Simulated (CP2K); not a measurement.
**SnH3OF (SMILES [OH][SnH2][F]) at revPBE-D3(BJ)/TZV2P-MOLOPT-PBE-GTH (core potential)**

Aim: the energy change on altering one bond length of SnH3OF at revPBE-D3(BJ)/TZV2P-MOLOPT-PBE-GTH (core potential), from 2 runs. 

The calculation is run with CP2K 2026.2.

1 further run of the same task is left out (set aside as unsound or not needed).

## Step 1: The molecule

SnH3OF has 6 atoms, charge 0, and is taken as a singlet. SMILES: `[OH][SnH2][F]`. The shape is that of a PBE0-D4/def2-TZVP optimisation. This is one conformer, not always the lowest.

Bond lengths: O1–Sn2 1.948 Å, Sn2–F3 1.922 Å, O1–H4 0.960 Å, Sn2–H5 1.701 Å, Sn2–H6 1.692 Å. Angles: O1–Sn2–F3 105.3°, O1–Sn2–H5 111.8°, O1–Sn2–H6 106.0°, F3–Sn2–H5 104.3°, F3–Sn2–H6 107.5°, Sn2–O1–H4 114.0°, H5–Sn2–H6 120.8°.

## Step 2: The energy at revPBE-D3(BJ)/TZV2P-MOLOPT-PBE-GTH (core potential)

File qs.inp:

```
&FORCE_EVAL
   METHOD QS
   &DFT
      BASIS_SET_FILE_NAME BASIS_MOLOPT_UZH
      POTENTIAL_FILE_NAME POTENTIAL_UZH
      CHARGE 0
      MULTIPLICITY 1
      &QS
         METHOD GPW
         EPS_DEFAULT 1.0E-10
      &END
      &MGRID
         CUTOFF 400
         REL_CUTOFF 50
         NGRIDS 4
      &END
      &POISSON
         PERIODIC NONE
         POISSON_SOLVER MULTIPOLE
      &END
      &SCF
         SCF_GUESS ATOMIC
         EPS_SCF 1.0E-06
         MAX_SCF 150
         ADDED_MOS 10
         &DIAGONALIZATION
            ALGORITHM STANDARD
         &END
         &MIXING
            METHOD BROYDEN_MIXING
            ALPHA 0.3
            NBUFFER 8
         &END
      &END
      &XC
         &XC_FUNCTIONAL
            &PBE
               PARAMETRIZATION REVPBE
            &END
         &END
         &VDW_POTENTIAL
            POTENTIAL_TYPE PAIR_POTENTIAL
            &PAIR_POTENTIAL
               TYPE DFTD3(BJ)
               PARAMETER_FILE_NAME dftd3.dat
               REFERENCE_FUNCTIONAL revPBE
               R_CUTOFF 15
            &END
         &END
      &END
      &PRINT
         &MOMENTS
            PERIODIC F
            REFERENCE COM
            MAX_MOMENT 1
         &END
         &MO ON
            ENERGIES T
            OCCUPATION_NUMBERS T
            NDIGITS 6
            &EACH
               QS_SCF 0
            &END
            ADD_LAST NUMERIC
         &END
         &HIRSHFELD OFF
         &END
      &END
   &END
   &SUBSYS
      &CELL
         ABC [angstrom] 9.8 9.6 10.2
         PERIODIC NONE
      &END
      &COORD
         O     -1.414400    -0.333000    -0.425000
         Sn     0.302300     0.255900     0.283700
         F      1.409100    -1.315100     0.302100
         H     -1.368600    -0.685700    -1.316700
         H      1.096100     1.317100    -0.782100
         H      0.017500     0.696700     1.891900
      &END
      &TOPOLOGY
         &CENTER_COORDINATES
         &END
      &END
      &KIND O
         BASIS_SET TZV2P-MOLOPT-PBE-GTH-q6
         POTENTIAL GTH-PBE-q6
      &END
      &KIND Sn
         BASIS_SET TZV2P-MOLOPT-PBE-GTH-q14
         POTENTIAL GTH-PBE-q14
      &END
      &KIND F
         BASIS_SET TZV2P-MOLOPT-PBE-GTH-q7
         POTENTIAL GTH-PBE-q7
      &END
      &KIND H
         BASIS_SET TZV2P-MOLOPT-PBE-GTH-q1
         POTENTIAL GTH-PBE-q1
      &END
   &END
&END
&GLOBAL
   PROJECT_NAME qs
   RUN_TYPE ENERGY
   PRINT_LEVEL MEDIUM
&END
```

Launch:

```bash
$ OMP_NUM_THREADS=1 cp2k.psmp -i qs.inp -o qs.out
```

The program printed:

```text
CP2K| version string:                                       CP2K version 2026.2
[...]
 GLOBAL| Method name                                                        CP2K
[...]
 GLOBAL| Run type                                                         ENERGY
[...]
 DFT| Spin restricted Kohn-Sham (RKS) calculation                            RKS
 DFT| Multiplicity                                                             1
[...]
 DFT| Charge                                                                   0
[...]
 FUNCTIONAL| PBE:
[...]
 QS| Method:                                                                 GPW
[...]
 QS| Density cutoff [a.u.]:                                                200.0
[...]
 QS| Relative density cutoff [a.u.]:                                        25.0
[...]
                             - Atoms:                                          6
[...]
                             - Spherical basis functions:                    141
[...]
 Number of electrons:                                                         30
[...]
     1 NoMix/Diag. 0.30E+00    1.0     1.20227662      -109.3784495051 -1.09E+02
[...]
    23 Broy./Diag. 0.30E+00    1.2     0.00000032      -109.6628743582  1.86E-07
  *** SCF run converged in    23 steps ***
[...]
  Overlap energy of the core charge distribution:               0.00000009481299
  Self energy of the core charge distribution:               -217.46981014344976
  Core Hamiltonian energy:                                     63.47844904430000
  Hartree energy:                                              61.90161905032873
  Exchange-correlation energy:                                -17.56614739904764
  Dispersion energy:                                           -0.00698500516967
  Total energy:                                              -109.66287435822534
[...]
                     Mulliken Population Analysis
 #  Atom  Element  Kind  Atomic population                           Net charge
       1     O        1          6.537416                             -0.537416
       2     Sn       2         12.880826                              1.119174
       3     F        3          7.524061                             -0.524061
       4     H        4          0.864303                              0.135697
       5     H        4          1.102356                             -0.102356
       6     H        4          1.091038                             -0.091038
 # Total charge                             30.000000                 -0.000000
[...]
  Dipole moment [Debye]
    X= -0.6236307E-01 Y=  0.2199725E+01 Z= -0.5884220E+00  Total=      2.2779196
 ENERGY| Total FORCE_EVAL ( QS ) energy [hartree]           -109.662874358225338
[...]
```

Wall time 28 s (1 thread of Arm Neoverse V2, shared host); peak memory 1.3 GiB.

## Step 3: The distorted shape

File qs.inp:

```
&FORCE_EVAL
    METHOD QUICKSTEP
    &DFT
        BASIS_SET_FILE_NAME BASIS_MOLOPT_UZH
        POTENTIAL_FILE_NAME POTENTIAL_UZH
        &QS
            METHOD GPW
            EPS_DEFAULT 1.0E-10
        &END QS
        &MGRID
            CUTOFF 400
            REL_CUTOFF 50
            NGRIDS 4
        &END MGRID
        &POISSON
            PERIODIC NONE
            POISSON_SOLVER MULTIPOLE
        &END POISSON
        &SCF
            SCF_GUESS ATOMIC
            EPS_SCF 1.0E-06
            MAX_SCF 100
            ADDED_MOS 10
            &DIAGONALIZATION
                ALGORITHM STANDARD
            &END DIAGONALIZATION
            &MIXING
                METHOD BROYDEN_MIXING
                ALPHA 0.3
                NBUFFER 8
            &END MIXING
        &END SCF
        &XC
            &XC_FUNCTIONAL
                &PBE
                    PARAMETRIZATION REVPBE
                &END PBE
            &END XC_FUNCTIONAL
            &VDW_POTENTIAL
                POTENTIAL_TYPE PAIR_POTENTIAL
                &PAIR_POTENTIAL
                    TYPE DFTD3(BJ)
                    PARAMETER_FILE_NAME dftd3.dat
                    REFERENCE_FUNCTIONAL revPBE
                    R_CUTOFF 15
                &END PAIR_POTENTIAL
            &END VDW_POTENTIAL
        &END XC
        &PRINT
            &MOMENTS
                PERIODIC F
                REFERENCE COM
                MAX_MOMENT 1
            &END MOMENTS
            &MO ON
                ENERGIES T
                OCCUPATION_NUMBERS T
                NDIGITS 6
                &EACH
                    QS_SCF 0
                &END EACH
                ADD_LAST NUMERIC
            &END MO
            &HIRSHFELD OFF
            &END HIRSHFELD
        &END PRINT
    &END DFT
    &SUBSYS
        &CELL
            ABC 9.8 9.6 11.5
            PERIODIC NONE
        &END CELL
        &COORD
            SCALED T
            O    0.35594388   0.46520833   0.38209709
            Sn   0.53111735   0.52655208   0.44372317
            F    0.64405612   0.36290625   0.44532317
            H    0.36061735   0.42846875   0.30455796
            H    0.61211735   0.63709375   0.35104491
            H    0.47880704   0.60920229   0.69544204
        &END COORD
        &KIND O
            BASIS_SET TZV2P-MOLOPT-PBE-GTH-q6
            POTENTIAL GTH-PBE-q6
        &END KIND
        &KIND Sn
            BASIS_SET TZV2P-MOLOPT-PBE-GTH-q14
            POTENTIAL GTH-PBE-q14
        &END KIND
        &KIND F
            BASIS_SET TZV2P-MOLOPT-PBE-GTH-q7
            POTENTIAL GTH-PBE-q7
        &END KIND
        &KIND H
            BASIS_SET TZV2P-MOLOPT-PBE-GTH-q1
            POTENTIAL GTH-PBE-q1
        &END KIND
    &END SUBSYS
&END FORCE_EVAL

&GLOBAL
    PROJECT_NAME qs
    RUN_TYPE ENERGY
    PRINT_LEVEL MEDIUM
&END GLOBAL
```

Launch:

```bash
$ OMP_NUM_THREADS=1 cp2k.psmp -i qs.inp > qs.out 2>&1
```

The program printed, shortened:

```text
CP2K| version string:                                       CP2K version 2026.2
[...]
 GLOBAL| Method name                                                        CP2K
[...]
 GLOBAL| Run type                                                         ENERGY
[...]
 DFT| Spin restricted Kohn-Sham (RKS) calculation                            RKS
 DFT| Multiplicity                                                             1
[...]
 DFT| Charge                                                                   0
[...]
 FUNCTIONAL| PBE:
[...]
 QS| Method:                                                                 GPW
[...]
 QS| Density cutoff [a.u.]:                                                200.0
[...]
 QS| Relative density cutoff [a.u.]:                                        25.0
[...]
                             - Atoms:                                          6
[...]
                             - Spherical basis functions:                    141
[...]
 Number of electrons:                                                         30
[...]
     1 NoMix/Diag. 0.30E+00    1.1     0.94435680      -109.3136908530 -1.09E+02
[...]
    25 Broy./Diag. 0.30E+00    1.4     0.00000045      -109.5598989517 -4.92E-07
  *** SCF run converged in    25 steps ***
[...]
  Overlap energy of the core charge distribution:               0.00000006284189
  Self energy of the core charge distribution:               -217.46981014344976
  Core Hamiltonian energy:                                     63.30283455570252
  Hartree energy:                                              62.05641111309463
  Exchange-correlation energy:                                -17.44207890963931
  Dispersion energy:                                           -0.00725563022960
  Total energy:                                              -109.55989895167963
[...]
                     Mulliken Population Analysis
 #  Atom  Element  Kind  Atomic population                           Net charge
       1     O        1          6.516615                             -0.516615
       2     Sn       2         12.986246                              1.013754
       3     F        3          7.490646                             -0.490646
[...]
  Dipole moment [Debye]
    X=  0.1942139E+00 Y=  0.1681886E+01 Z= -0.2048159E+01  Total=      2.6573327
 ENERGY| Total FORCE_EVAL ( QS ) energy [hartree]           -109.559898951679628
[...]
```

Wall time 35 s (1 thread of Arm Neoverse V2, shared host); peak memory 1.5 GiB.

## Step 4: Results

Level: revPBE-D3(BJ)/TZV2P-MOLOPT-PBE-GTH (core potential).

```
                                                          quantity          value
                                         first shape: total energy  -109.66287 Eh
                                        first shape: dipole moment         2.28 D
                                          first shape: HOMO energy       -7.28 eV
                                          first shape: LUMO energy       -1.68 eV
                                        first shape: HOMO–LUMO gap        5.60 eV
                                    first shape: dispersion energy  -18.34 kJ/mol
                                     distorted shape: total energy  -109.55990 Eh
                                    distorted shape: dipole moment         2.66 D
                                      distorted shape: HOMO energy       -6.61 eV
                                      distorted shape: LUMO energy       -4.80 eV
                                    distorted shape: HOMO–LUMO gap        1.82 eV
                                distorted shape: dispersion energy  -19.05 kJ/mol
energy change with the Sn2–H6 bond stretched from 1.692 to 3.045 Å       2.802 eV
```

What this shows: One bond (distorted shape) is far stretched, which a spin-restricted single reference describes badly; a broken-symmetry solution may lie lower. With the Sn2–H6 bond stretched from 1.692 to 3.045 Å the energy rises by 2.80 eV (65 kcal/mol). The first shape isn't relaxed at this level, so the change isn't measured from a minimum. A restricted reference can't describe the breaking bond well at this length.
